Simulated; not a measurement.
# VSF3: one candidate of a structure search, part 2 of 2

The task: take a trial cell of VSF3 to zero force and stress.

DFT PBE, scalar-relativistic, plane waves, PAW.

**4. Full relaxation**

The end of the coarse run is made exact in the group found at a tolerance of 0.06 Å and reduced to its primitive cell.

input.yaml

```yaml
crystal:
  lattice:
    - [4.3105363374, 0.0, 0.0]
    - [0.0, 4.3105363374, 0.0]
    - [0.0, 0.0, 4.3105363374]
  atoms:
    - { symbol: V, position: [0.0, 0.0, 0.0], spin: 3.63 }
    - { symbol: S, position: [0.5, 0.5, 0.5] }
    - { symbol: F, position: [0.5, 0.5, 0.0] }
    - { symbol: F, position: [0.0, 0.5, 0.5] }
    - { symbol: F, position: [0.5, 0.0, 0.5] }
basis:
  ecutwfc: 420
kpoints:
  mp_grid: { grid: [10, 10, 10] }
hamiltonian:
  xc: pbe
scf:
  occupations: { method: gaussian, width: 0.1 }
output:
  forces: true
  stress: true
  eigenvalues: true
  populations: true
magnetization:
  spin_polarized: true
relax:
  adjacent_minimum: "off"
  f_tol: 0.01
  max_steps: 80
  cell: { stress_tol: 0.05 }
```

Started as:

```
$ dft run input.yaml --threads 1 --pin off --max-ram 2048MiB --backend cpu --events-out ev --progress --plain --runs-dir out
```

Log, shortened:

```text
Warning: where an SCF of this run starts from atoms to list the orders of its open shells, V (site 0, from 0) starts with 3.00 μB on its 3d shell, in the place of the 3.63 μB that the deck gives it: its open shells can hold no more by Hund's first rule. To start from spheres of the given [...]
Warning: RAYON_NUM_THREADS=1 ignored (pool sized by the plan → 1); use --threads N
[...]
Pseudopotentials: kind: paw
Pseudopotential: V, paw, valence charge 13, recommended cutoff 420 eV (normal), V.paw
Pseudopotential: S, paw, valence charge 6, recommended cutoff 420 eV (normal), S.paw
Pseudopotential: F, paw, valence charge 7, recommended cutoff 420 eV (normal), F.paw
Functional definition: PBE
[...]
Crystal: 5 atoms, lattice volume = 80.093 Å³
Basis set: ecut = 420 eV, 1551 PW (Γ), exchange–correlation on 60×60×60 points (8 copies of the dense FFT grid, shifted against one another)
Bands: 27, of which v1, the nominal top of the filled ones, is band 20 counted from 1 (19 counted from 0)
Symmetry: 48 space group operations
[...]
--- Relaxed structure (3 steps of the walk, 3 accepted, 1 SCFs on fresh bases) ---
  F+E_penalty+E_count = -6232.31747305 eV   max|allowed force component| = 2.177e-29 eV/Å   (the final SCF, on the basis selected at the relaxed cell)
  cell:  # Å, volume = 80.6749 Å³
    - [4.320953120411138, -3.1697597001373254e-33, 4.81482486096809e-35]
    - [-3.1216114515276446e-33, 4.320953120411138, 1.0432120532097526e-33]
    - [4.81482486096809e-35, 1.0432120532097526e-33, 4.320953120411138]
  atoms:
    - { symbol: V, position: [2.122280505206309e-34, 2.457377427080722e-35, 6.701938437484996e-36] }
    - { symbol: S, position: [0.49999999999999994, 0.49999999999999994, 0.49999999999999994] }
    - { symbol: F, position: [0.49999999999999994, 0.49999999999999994, 1.4148536701333157e-35] }
    - { symbol: F, position: [-8.563588003463557e-35, 0.49999999999999994, 0.49999999999999994] }
    - { symbol: F, position: [0.49999999999999994, 3.2020372534695985e-35, 0.49999999999999994] }
--- Löwdin populations: 5 sites ---
  site symbol       q [e]    m [muB]
     0      V     11.9573     3.6467
     1      S      5.4090    -0.2130
     2      F      7.4915    -0.0085
     3      F      7.4915    -0.0085
     4      F      7.4915    -0.0085
  spilling = 0.003982 (of n_electrons = 40.000000)
```

Run time: 48 s. Hardware: 1 thread of Intel Xeon Platinum 8488C (Sapphire Rapids), shared host; peak memory 0.53 GiB.

Step by step:

| step | energy from step 1 (eV/cell) | largest force component (eV/Å) | pressure (GPa) | volume (Å³) |
| --- | --- | --- | --- | --- |
| 1 | 0.0000 | 0.0000 | 0.47 | 80.09 |
| 2 | 0.0005 | 0.0000 | 0.11 | 80.53 |
| 3 | 0.0008 | 0.0000 | 0.00 | 80.67 |
| 4 | -0.0010 | 0.0000 | 0.05 | 80.67 |

Step 1 is the start. Step 4 repeats the geometry before it on a plane-wave basis chosen anew for that cell, so its energy need not be comparable with the rows above.

|  | before | after | change |
| --- | --- | --- | --- |
| a (Å) | 4.311 | 4.321 | +0.2 % |
| b (Å) | 4.311 | 4.321 | +0.2 % |
| c (Å) | 4.311 | 4.321 | +0.2 % |
| volume (Å³/atom) | 16.02 | 16.13 | +0.7 % |
| shortest distance (Å) | 2.155 | 2.160 | +0.2 % |
| space group (0.01 Å) | Pm-3m | Pm-3m | same |

The run keeps the 48 symmetry operations of the start, so it could not have lowered the symmetry.

Site by site:

| atom | moment in the atom's sphere (μB) | Löwdin electrons |
| --- | --- | --- |
| V1 | 3.27 | 11.96 |
| S2 | -0.14 | 5.41 |
| F3 | -0.01 | 7.49 |
| F4 | -0.01 | 7.49 |
| F5 | -0.01 | 7.49 |

The Löwdin counts miss 0.16 of the 40 electrons, which the atomic orbitals do not span, so they are no charges.

**5. Summary of results**

This closing draws on all 2 parts. Changes of volume or cell count from the first structure of part 1.

```
                                                              quantity                                                                      value
                                symmetry at the end (tolerance 0.05 Å)                                                space group Pm-3m (No. 221)
                                                     conventional cell  a = 4.321 Å, b = 4.321 Å, c = 4.321 Å, α = 90.00°, β = 90.00°, γ = 90.00°
                                                                volume                                                              16.13 Å³/atom
energy over the elements (uncorrected; H, N, O, F and Cl as molecules)                                                              -0.21 eV/atom
                                                       gap on the mesh                                                               none (metal)
                                                          total moment                                                               3.41 μB/cell
```

The space group Pm-3m (No. 221) is kept, and the volume per atom grows by 19.7 % from the first guess. A negative formation energy is needed for stability but isn't enough; other structures and compounds were not set against it here. No finished test with a distortion of lower symmetry is shown, so the end may be a saddle point. Other magnetic orders were not searched.
